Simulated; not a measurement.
# At (hcp): a single-point run

The task is a single-point run on At (hcp). The structure is shown as the input types it.

Program: an electronic-structure code. Level of theory: DFT r2SCAN, scalar-relativistic, plane waves, PAW. These are calculated values, not measurements.

1 further run of the same task is left out (set aside as unsound or not needed).

## Step 1: The system as given

It takes space group P6_3/mmc (No. 194, hexagonal). The conventional cell has a = 3.518 Å, b = 3.518 Å, c = 8.463 Å, α = 90.00°, β = 90.00°, γ = 120.00°. At (site symmetry -6m2) has 6 At at 3.52 Å as nearest neighbours.

The input asks for a charge of +10 e on the cell.

Structure file:

```
At
1.0
     3.51839    0.00000    0.00000
    -1.75920    3.04702    0.00000
     0.00000    0.00000    8.46318
At
2
Cartesian
  0.0000 2.0313 6.3474
  1.7592 1.0157 2.1158
```

## Step 2: The calculation

input.yaml reads:

```yaml
crystal:
  lattice:
    - [3.51839283797, 1.077350070808e-10, 0.0]
    - [-1.759196419079, 3.047017578122, 0.0]
    - [0.0, 0.0, 8.4631756096]
  atoms:
    - { symbol: At, position: [0.3333333333333, 0.6666666666667, 0.75] }
    - { symbol: At, position: [0.6666666666667, 0.3333333333333, 0.25] }
basis:
  ecutwfc: 600
  ecutrho_ratio: 5
kpoints:
  mp_grid: { grid: [14, 14, 6] }
hamiltonian:
  xc: r2scan
scf:
  occupations: { method: gaussian, width: 0.05 }
  max_iter: 100
output:
  forces: true
  stress: true
total_charge: 10
```

The run is started by

```bash
$ dft run input.yaml --threads 2 --pin off --max-ram 3072MiB --backend cpu --events-out ev --progress --plain --runs-dir out
```

The log of the run, cut to the lines that bear on the results:

```text
Warning: basis.ecutwfc = 600 eV is below the records' recommended 620 eV, and the density's cutoff is lower with it unless basis.ecutrho_ratio is high enough to keep the records' density cutoff: compare with a run at a higher cutoff
Warning: RAYON_NUM_THREADS=2 ignored (pool sized by the plan → 2); use --threads N
[...]
Pseudopotentials: kind: paw
Pseudopotential: At, paw, valence charge 25, recommended cutoff 620 eV (normal), At.paw
Functional definition: r2SCAN
[...]
Crystal: 2 atoms, lattice volume = 90.730 Å³
Basis set: ecut = 600 eV, 2967 PW (Γ), exchange–correlation on 128×128×320 points (64 copies of the dense FFT grid, shifted against one another)
Bands: 24, of which v1, the nominal top of the filled ones, is band 20 counted from 1 (19 counted from 0)
Symmetry: 24 space group operations
Space group: P63/mmc (ITA 194), of the structure as read, at distance tolerance 4.5e-5 Å
k-points: 96 of 1176
[...]
SCF iter   1: F=—  HF=-35793.609616 eV  |F-HF|=—  |Δ(HF+E_count)|=         —  Δρ=7.46e-1  dr2=3.62e2  dr2_τ=6.37e0  ethr=3.10e-3  ⟨swp⟩=15.9  Hψ=16656  notcnv=0
[...]
SCF iter   8: F=-35579.735144 eV  HF=-35579.735144 eV  |F-HF|=2.68e-9  |Δ(HF+E_count)|=   3.39e-8  Δρ=2.95e-6  dr2=5.02e-9  dr2_τ=5.00e-10  ethr=2.50e-10  ⟨swp⟩=5.0  Hψ=8071  notcnv=0
[...]
SCF converged after 8 iterations
Free energy (F): -35579.735144 eV
[...]
E sigma→0 (E₀):  -35579.735144 eV
Fermi energy:    -4.813620 eV
[...]
--- Forces (eV/Å), atoms counted from 1 ---
  atom   1  At    -0.00000000     0.00000000     0.00000000
  atom   2  At     0.00000000    -0.00000000     0.00000000
[...]
--- Stress (GPa, compression-positive) ---
       16.899700      -0.000000       0.000000
        0.000000      16.899700       0.000000
        0.000000       0.000000    -125.059877
  P = ⅓ Tr σ = -30.4202 GPa (-304.202 kbar)
```

It took 43 s on 2 threads of Arm Neoverse N1, shared host; peak memory 0.85 GiB.

## Step 3: Checking the result

This run ends as converged, with warnings (cutoff below recommended). It gives a pressure of -30 GPa, which is large.

The suspect setting: total_charge is 10. The net charge is not the one intended, so the run treats another number of electrons.

To check: delete total_charge (the default then holds).

## Step 4: A check with that setting changed

Besides the cure, the input differs in scf.max_iter, kpoints.band_path, scf.n_extra_bands, output requests.

input.yaml reads:

```yaml
crystal:
  lattice:
    - [3.518392838, 1.0e-10, 0.0]
    - [-1.7591964191, 3.0470175781, 0.0]
    - [0.0, 0.0, 8.4631756096]
  atoms:
    - { symbol: At, position: [0.3333333333, 0.6666666667, 0.75] }
    - { symbol: At, position: [0.6666666667, 0.3333333333, 0.25] }
basis:
  ecutwfc: 600
  ecutrho_ratio: 5
kpoints:
  mp_grid: { grid: [14, 14, 6] }
  band_path:
    path:
      - [[0.0, 0.0, 0.0], [0.5, 0.0, 0.0], [0.33333333, 0.33333333, 0.0], [0.0, 0.0, 0.0], [0.0, 0.0, 0.5], [0.5, 0.0, 0.5], [0.33333333, 0.33333333, 0.5], [0.0, 0.0, 0.5]]
      - [[0.5, 0.0, 0.5], [0.5, 0.0, 0.0]]
      - [[0.33333333, 0.33333333, 0.5], [0.33333333, 0.33333333, 0.0]]
    npoints: 14
hamiltonian:
  xc: r2scan
scf:
  occupations: { method: gaussian, width: 0.05 }
  n_extra_bands: 10
output:
  forces: true
  stress: true
  eigenvalues: true
  populations: true
  dos: { projected: true, de: 0.02, nscf_kmesh: { grid: [21, 21, 9] } }
  bader: true
  write_density: true
  write_potential: true
  elf: true
  volumetric_format: npy
```

The run is started by

```bash
$ dft run input.yaml --threads 2 --pin off --max-ram 3072MiB --backend cpu --events-out ev --progress --plain --runs-dir out
```

Excerpt of the output:

```text
[...]
Basis set: ecut = 600 eV, 2967 PW (Γ), exchange–correlation on 128×128×320 points (64 copies of the dense FFT grid, shifted against one another)
[...]
k-points: 96 of 1176
[...]
SCF iter   1: F=—  HF=-35532.087259 eV  |F-HF|=—  |Δ(HF+E_count)|=         —  Δρ=1.15e-2  dr2=1.53e-1  dr2_τ=6.95e-3  ethr=3.08e-4  ⟨swp⟩=3.1  Hψ=19729  notcnv=0
preconditioner: auto → LDOS  [metal: Δε(μ)=0.018 eV  Ē_g=14.402 eV  σ=0.050 eV  W_gap=0.20  n_scr=24 (ndim 8)  ℏωp=14.6 eV  f_vac=0.212  D(μ)=2.43/eV (n_scr^D=22)  β→1.0]
SCF iter   2: F=—  HF=-35532.035725 eV  |F-HF|=—  |Δ(HF+E_count)|=   5.15e-2  Δρ=3.54e-3  dr2=7.14e-3  dr2_τ=2.41e-3  ethr=3.05e-4  ⟨swp⟩=3.9  Hψ=6952  notcnv=0  defer=8
[...]
SCF iter   6: F=—  HF=-35532.038993 eV  |F-HF|=—  |Δ(HF+E_count)|=   1.09e-6  Δρ=1.27e-5  dr2=1.42e-7  dr2_τ=8.62e-9  ethr=1.13e-8  ⟨swp⟩=2.0  Hψ=4752  notcnv=0  defer=202
SCF iter   7: F=-35532.038993 eV  HF=-35532.038993 eV  |F-HF|=2.80e-9  |Δ(HF+E_count)|=   1.35e-7  Δρ=1.84e-6  dr2=1.81e-9  dr2_τ=4.11e-10  ethr=2.00e-10  ⟨swp⟩=14.6  Hψ=25462  notcnv=0
[...]
SCF converged after 7 iterations
Free energy (F): -35532.038993 eV
[...]
E sigma→0 (E₀):  -35532.037413 eV
[...]
Fermi energy:    7.299262 eV
[...]
  P = ⅓ Tr σ = -0.0205 GPa (-0.205 kbar)
[...]
```

It took 2.4 min on 2 threads of Arm Neoverse N1, shared host; peak memory 1.1 GiB.

Density in a lattice plane of the grid's cell (edges 3.52 and 8.46 Å, at 0.333 of the third edge), which holds At.

Values in e/Å³, 12 rows by 6 columns:
```
 0.06  0.08  0.06  0.03  0.02  0.03
 0.24  0.36  0.24  0.10  0.05  0.10
 0.43  0.72  0.42  0.16  0.08  0.16
 0.24  0.36  0.24  0.10  0.06  0.10
 0.06  0.08  0.06  0.03  0.02  0.03
 0.02  0.02  0.02  0.02  0.03  0.02
 0.06  0.03  0.06  0.16  0.23  0.16
 0.24  0.09  0.24  1.18  3.91  1.17
 0.42  0.15  0.42  6.69 34.27  6.66
 0.24  0.09  0.24  1.17  3.78  1.17
 0.06  0.03  0.06  0.16  0.24  0.16
 0.02  0.02  0.02  0.02  0.03  0.02
```
Columns run along the first of these edges and rows up along the second, over one cell in 6 and 12 even steps from the bottom left corner. Atoms in the plane (fractional): At at (0.67, 0.25).

ELF in the same plane.

Values, 12 rows by 6 columns:
```
0.36 0.54 0.36 0.07 0.02 0.07
0.59 0.61 0.59 0.26 0.07 0.26
0.52 0.42 0.52 0.34 0.10 0.34
0.58 0.61 0.59 0.25 0.07 0.25
0.36 0.55 0.36 0.06 0.02 0.06
0.02 0.02 0.02 0.06 0.13 0.06
0.36 0.05 0.37 0.75 0.79 0.75
0.59 0.15 0.59 0.43 0.46 0.43
0.52 0.24 0.52 0.49 0.04 0.49
0.59 0.15 0.59 0.42 0.44 0.42
0.36 0.05 0.36 0.74 0.78 0.74
0.02 0.02 0.02 0.04 0.10 0.04
```
Columns run along the first of these edges and rows up along the second, over one cell in 6 and 12 even steps from the bottom left corner. Atoms in the plane (fractional): At at (0.67, 0.25).

Both are smooth fields of the valence electrons: close to the nuclei they are not physical.

Maxima of ELF outside the ion cores: 0.79 beside At, off the lines to its neighbours, 1.4 Å from At; 0.49 in the shell around At, 0.6 Å from At.

```
       run     ending   energy change  pressure (GPa)  gap (eV)  force (eV/Å)  cycles     time
 first try  converged  not comparable           -30.4     12.70          0.00       8     43 s
second try  converged               -             0.0      0.00          0.00       7  2.4 min
```

## Step 5: Outcome

| quantity | value |
| --- | --- |
| first try | converged, 8 SCF cycles |
| fault in the input | wrong charge |
| second try | converged, 7 SCF cycles |
| energy (zero set by the potentials) | -35532.0390 eV |
| pressure | -0.02 GPa |
| gap on the mesh | none (metal on this mesh) |
| largest force | 0.000 eV/Å |

What this shows: Both runs converge, but their results differ; on mending, the pressure goes from -30.4 to 0.0 GPa, the Fermi level moves into a band, so no gap parts filled from empty levels (it was 12.70 eV). Only the second answers the question as it was meant.

These are semilocal Kohn-Sham gaps, which aren't the measured quantity. Such gaps usually fall short of the measured ones; spin-orbit coupling, left out here, narrows gaps with At, so the two errors partly cancel.
